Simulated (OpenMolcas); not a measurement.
# BNH3ClO (SMILES NB(O)Cl): a chain of runs, part 2 of 3

OpenMolcas 26.06. Earlier steps stand in the parts before.

**5. An energy scan at SC-NEVPT2(2,2)/ANO-R1 (sfX2C, RICD fitting, pt2 variant SC-NEVPT2) (run 4)**

Input file step4.inp:

```
>>> COPY $CurrDir/step2.RasOrb $Project.RasOrb
>>> ForEach K in (1, 2, 3, 4, 5, 6, 7, 8, 9)

&GATEWAY
 Coord=$CurrDir/point$K.xyz
 Basis=ANO-R1
 Group=NoSym
 RICD

&SEWARD

&RASSCF
 FileOrb=$Project.RasOrb
 Spin=1
 Nactel=2 0 0
 Inactive=19
 Ras2=2
 OrbListing=Nothing

&CASPT2
 SC-NEVPT2
 Frozen=8
>>> EndDo
```

Run with:

```sh
$ export MOLCAS_MEM=1860
$ pymolcas step4.inp > step4.log
```

Output:

```text
--- Start Module: gateway ---

                                              &GATEWAY

                       available to each process: 1.9 GB of memory, 1 thread

++    Symmetry information:
      ---------------------

                    Character Table for C1

                             E
                    a        1  x, y, xy, Rz, z, xz, Ry, yz, Rx, I
--

++    Basis set information:
      ----------------------

      Basis set label: N.ANO-R...3S2P1D.

      Electronic valence basis set:
      ------------------
      Associated Effective Charge   7.000000 au
      Associated Actual Charge      7.000000 au
      Nuclear Model: Finite nucleus - Gaussian distribution
        Gaussian exponent, Xi/bohr**(-2):  6.28656E+08

      Shell  nPrim  nBasis  Cartesian Spherical Contaminant
         s      13       3        X
         p       8       2        X
         d       4       1                 X

      Basis set label: B.ANO-R...3S2P1D.

      Electronic valence basis set:
      ------------------
      Associated Effective Charge   5.000000 au
      Associated Actual Charge      5.000000 au
      Nuclear Model: Finite nucleus - Gaussian distribution
        Gaussian exponent, Xi/bohr**(-2):  7.11787E+08

      Shell  nPrim  nBasis  Cartesian Spherical Contaminant
         s      12       3        X
         p       7       2        X
         d       3       1                 X

      Basis set label: O.ANO-R...3S2P1D.

      Electronic valence basis set:
      ------------------
      Associated Effective Charge   8.000000 au
      Associated Actual Charge      8.000000 au
      Nuclear Model: Finite nucleus - Gaussian distribution
        Gaussian exponent, Xi/bohr**(-2):  5.86314E+08

      Shell  nPrim  nBasis  Cartesian Spherical Contaminant
         s      13       3        X
         p       8       2        X
         d       4       1                 X

      Basis set label: CL.ANO-R...4S3P1D.

      Electronic valence basis set:
      ------------------
      Associated Effective Charge  17.000000 au
      Associated Actual Charge     17.000000 au
      Nuclear Model: Finite nucleus - Gaussian distribution
        Gaussian exponent, Xi/bohr**(-2):  3.84638E+08

      Shell  nPrim  nBasis  Cartesian Spherical Contaminant
         s      17       4        X
         p      11       3        X
         d       7       1                 X

      Basis set label: H.ANO-R...2S1P.

      Electronic valence basis set:
      ------------------
      Associated Effective Charge   1.000000 au
      Associated Actual Charge      1.000000 au
      Nuclear Model: Finite nucleus - Gaussian distribution
        Gaussian exponent, Xi/bohr**(-2):  2.12482E+09

      Shell  nPrim  nBasis  Cartesian Spherical Contaminant
         s       7       2        X
         p       4       1        X
--

++    Molecular structure info:
      -------------------------

                    ************************************************
                    **** Cartesian Coordinates / bohr, angstrom ****
                    ************************************************

     Center  Label                x              y              z                     x              y              z
        1      N1              -0.786500       1.781362       0.127368             -0.416198       0.942656       0.067400
        2      B2               0.311431      -0.607819      -0.002835              0.164802      -0.321644      -0.001500
        3      O3               2.073030      -1.176543       1.384035              1.097000      -0.622600       0.732400
        4      CL4             -0.880798      -2.854703      -2.227231             -0.466098      -1.510644      -1.178600
        5      H5              -2.230440       2.312564      -0.977555             -1.180298       1.223756      -0.517300
        6      H6              -0.170827       3.095666       1.351532             -0.090398       1.638156       0.715200
        7      H7               2.666026      -2.867470       1.117773              1.410800      -1.517400       0.591500

                    ***************************************
                    *    InterNuclear Distances / bohr    *
                    ***************************************

               1 N1            2 B2            3 O3            4 CL4           5 H5            6 H6
    1 N1       0.000000
    2 B2       2.632601        0.000000
    3 O3       4.301782        2.313025        0.000000
    4 CL4      5.200589        3.379029        4.958080        0.000000
    5 H5       1.894200        3.992471        6.022527        5.484877        0.000000
    6 H6       1.898691        3.972743        4.825736        6.979864        3.206229        0.000000
    7 H7       5.874732        3.450493        1.811567        4.875364        7.429571        6.607676

               7 H7
    7 H7       0.000000

                    *******************************************
                    *    InterNuclear Distances / angstrom    *
                    *******************************************

               1 N1            2 B2            3 O3            4 CL4           5 H5            6 H6
    1 N1       0.000000
    2 B2       1.393113        0.000000
    3 O3       2.276405        1.224000        0.000000
    4 CL4      2.752033        1.788105        2.623703        0.000000
    5 H5       1.002367        2.112724        3.186984        2.902472        0.000000
    6 H6       1.004744        2.102285        2.553669        3.693585        1.696663        0.000000
    7 H7       3.108774        1.825922        0.958640        2.579931        3.931560        3.496631

[... 151 lines left out ...]
                                         RASSCF iterations: Energy and convergence statistics
[... 22 lines left out ...]
      conf/sym  11     Coeff  Weight
[... 24 lines left out ...]
      Final state energy(ies):
[... 86 lines left out ...]
      Spin density orbitals for root   1 are written to the SPDORB.1 file
[... 93 lines left out ...]
      Reference energy:        -616.9582228276
[... 16 lines left out ...]
      Total energy:            -617.5267038600
[... 319 lines left out ...]
      Convergence after 14 iterations
[... 16 lines left out ...]
      Natural orbitals and occupation numbers for root  1
[... 23 lines left out ...]
::    RASSCF root number  1 Total energy:   -616.98377990
[... 95 lines left out ...]
 ###    WARNING: User changed nr of frozen orbitals.                         ###
[... 84 lines left out ...]
      Total energy:            -617.5539343760
[... 15 lines left out ...]
      Reference weight:           0.84592
[... 325 lines left out ...]
      Note: transformation to natural orbitals
[... 12 lines left out ...]
      *                                                    Final results                                                     *
[... 20 lines left out ...]
      Von Neumann Entropy (Root   1) =  0.07396
[... 140 lines left out ...]
      Imaginary shift                            0.00
[... 40 lines left out ...]
      Reference weight:           0.84363
[... 27 lines left out ...]
::    SC-NEVPT2 Root  1     Total energy:   -617.54592456
[... 304 lines left out ...]
      printout of CI-coefficients larger than  0.05 for root  1
[... 12 lines left out ...]
++    Final optimization conditions:
[... 46 lines left out ...]
      Dipole Moment (debye):
[... 129 lines left out ...]
 Compute H0 matrices for state    1
[... 29 lines left out ...]
  FINAL SC-NEVPT2 RESULT:
[... 235 lines left out ...]
      Nuclear repulsion energy =  131.88554494
[... 90 lines left out ...]
      energy=    -616.882065
[... 15 lines left out ...]
      RASSCF energy for state  1                   -616.88206541
[... 95 lines left out ...]
      Natural orbitals for root   1 are written to the RASORB.1 file
[... 92 lines left out ...]
  FINAL PC-NEVPT2 RESULT:
[... 15 lines left out ...]
      Reference energy:        -616.8820654110
[... 302 lines left out ...]
                                         RASSCF iterations: Energy and convergence statistics
[... 22 lines left out ...]
      conf/sym  11     Coeff  Weight
[... 24 lines left out ...]
      Final state energy(ies):
[... 86 lines left out ...]
      Spin density orbitals for root   1 are written to the SPDORB.1 file
[... 93 lines left out ...]
      Reference energy:        -616.8293248491
[... 16 lines left out ...]
      Total energy:            -617.3829187552
[... 309 lines left out ...]
      Convergence after 13 iterations
[... 16 lines left out ...]
      Natural orbitals and occupation numbers for root  1
[... 23 lines left out ...]
::    RASSCF root number  1 Total energy:   -616.79745775
[... 95 lines left out ...]
 ###    WARNING: User changed nr of frozen orbitals.                         ###
[... 84 lines left out ...]
      Total energy:            -617.3383030369
[... 15 lines left out ...]
      Reference weight:           0.84604
[... 315 lines left out ...]
      Note: transformation to natural orbitals
[... 12 lines left out ...]
      *                                                    Final results                                                     *
[... 20 lines left out ...]
      Von Neumann Entropy (Root   1) =  0.94757
[... 140 lines left out ...]
      Imaginary shift                            0.00
[... 40 lines left out ...]
      Reference weight:           0.84830
[... 27 lines left out ...]
::    SC-NEVPT2 Root  1     Total energy:   -617.31818435
[... 304 lines left out ...]
      printout of CI-coefficients larger than  0.05 for root  1
[... 12 lines left out ...]
++    Final optimization conditions:
[... 46 lines left out ...]
      Dipole Moment (debye):
[... 11 lines left out ...]
      LoProp population analysis for root number:  1
      -----------------------------------------------

++    LoProp analysis:
      ----------------

++    Static properties:
      ------------------

      LoProp Charges per center

                   N1       B2       O3       CL4      H5       H6       H7
      Nuclear      7.0000   5.0000   8.0000  17.0000   1.0000   1.0000   1.0000
      Electronic  -7.6881  -4.9336  -8.4516 -17.1064  -0.6430  -0.6283  -0.5489

      Total       -0.6881   0.0664  -0.4516  -0.1064   0.3570   0.3717   0.4511
--

      Natural Bond Order analysis for root number:  1

++    Natural Bond Order analysis
      ---------------------------
      Based on LoProp computed density
      -------------------------------------------------------------------------------------
      Atom A       Atom B       Bond Order
      -------------------------------------------------------------------------------------
      NBO located      0.995 non-bonded electrons on atom N1
      NBO located      0.910 non-bonded electrons on atom N1
      NBO located      0.996 non-bonded electrons on atom B2
      NBO located      0.999 non-bonded electrons on atom O3
      NBO located      0.999 non-bonded electrons on atom CL4
      NBO located      1.000 non-bonded electrons on atom CL4
      NBO located      1.000 non-bonded electrons on atom CL4
      NBO located      1.000 non-bonded electrons on atom CL4
      NBO located      1.000 non-bonded electrons on atom CL4
      The remaining   13.040 electrons are to be considered as diffuse
--

--

      Average orbitals are written to the RASORB file
      Natural orbitals for root   1 are written to the RASORB.1 file
      Spin density orbitals for root   1 are written to the SPDORB.1 file

--- Stop Module: rasscf /rc=_RC_ALL_IS_WELL_ ---
--- Module rasscf spent 2 seconds ---

--- Start Module: caspt2 ---

                                              &CASPT2

                       available to each process: 1.9 GB of memory, 1 thread

 ###############################################################################
 ###    WARNING: User changed nr of frozen orbitals.                         ###
 ###############################################################################

++    Wave function specifications:
      -----------------------------

      Number of closed shell electrons          22
      Number of electrons in active shells       2
      Max number of holes in RAS1 space          0
      Max number of electrons in RAS3 space      0
      Number of inactive orbitals               11
      Number of active orbitals                  2
      Number of secondary orbitals              54
      Spin quantum number                      0.0
      State symmetry                             1
      Number of CSFs                             3
      Number of CASSCF root(s) available         1
      NEVPT2 state passed to geometry opt.       1
      A file JOBMIX will be created
      This is a CASSCF or RASSCF reference function
--

++    Orbital specifications:
      -----------------------

      Symmetry species                           1
                                                 a
      Frozen orbitals                            8
      Inactive orbitals                         11
      Active orbitals                            2
      Secondary orbitals                        54
      Deleted orbitals                           0
      Number of basis functions                 75
--

++    NEVPT2 specifications:
      ----------------------

      Type of calculation                        SS-NEVPT2
      Internal contraction for energies          partially and strongly contracted
                                                 (PC-NEVPT2 and SC-NEVPT2)
      Denominator threshold for SC-NEVPT2        1.00E-09
      Fock operator                              state-specific
      0th-order Hamiltonian                      DYALL
      IPEA shift                                 0.00
      Real shift                                 0.00
      Imaginary shift                            0.00
      The input orbitals will be transformed to quasi-canonical
--

--------------------------------------------------------------------------------
 Estimated memory requirements:
  POLY3 :                   250070
  RHS:                      463976
  SIGMA :                   446020
  PRPCTL:                        0
 Available workspace:    232487062

++ NEVPT2 computation for group   1

********************************************************************************
 Multi-State initialization phase begins for group   1
--------------------------------------------------------------------------------
********************************************************************************
 Compute H0 matrices for state    1
--------------------------------------------------------------------------------
--------------------------------------------------------------------------------
 H0 matrices have been computed.

********************************************************************************
  NEVPT2 EQUATION SOLUTION
--------------------------------------------------------------------------------

  Total nr of NEVPT2 parameters:
   Before reduction:      265346
   After  reduction:      257992

 Variance of |WF0>:       1.8632214966
-----------------------------------------------------------------------------------------------------------------------------

  FINAL PC-NEVPT2 RESULT:

      Reference energy:        -616.7817069962
      E2 (Non-variational):      -0.5312204051
      E2 (Variational):          -0.5312204051
      Total energy:            -617.3129274012
      Residual norm:              0.0000000000
      Reference weight:           0.84895

      Contributions to the PC-NEVPT2 correlation energy
      Active & Virtual Only:         -0.0000288974
      One Inactive Excited:          -0.0676315770
      Two Inactive Excited:          -0.4635599307

  FINAL SC-NEVPT2 RESULT:

      Reference energy:        -616.7817069962
      E2 (Non-variational):      -0.5311970080
      E2 (Variational):          -0.5311970080
      Total energy:            -617.3129040042
      Residual norm:              0.0000000000
      Reference weight:           0.84899

      Contributions to the SC-NEVPT2 correlation energy
      Active & Virtual only:         -0.0000289082
      One Inactive Excited:          -0.0676084744
      Two Inactive Excited:          -0.4635596254

   (Skip denominator check etc. with SC-NEVPT2 wavefunction)

   (Skipping property calculation,
    use PROP keyword to activate)
--

  Total SC-NEVPT2 energies:
::    SC-NEVPT2 Root  1     Total energy:   -617.31290400

  A NEW JOBIPH FILE NAMED 'JOBMIX' IS PREPARED.
********************************************************************************
--- Stop Module: caspt2 /rc=_RC_ALL_IS_WELL_ ---

>>> END FOREACH

.##################.
.# Happy landing! #.
.##################.

    Timing: Wall=73.50 User=65.45 System=6.68
```

It took 74 s on 1 thread of Intel Xeon Platinum 8259CL at 2.50GHz (Skylake/Cascade Lake), shared host; peak memory 0.084 GiB.

The scan, from its lowest point:

```tsv
O3–B2 (Å)	energy (kJ/mol)
1.224	71.2
1.360	0.0
1.496	20.8
1.701	121.6
1.973	281.4
2.313	448.7
2.721	566.3
3.265	618.7
4.081	632.6
```

[end of part 2 of 3]
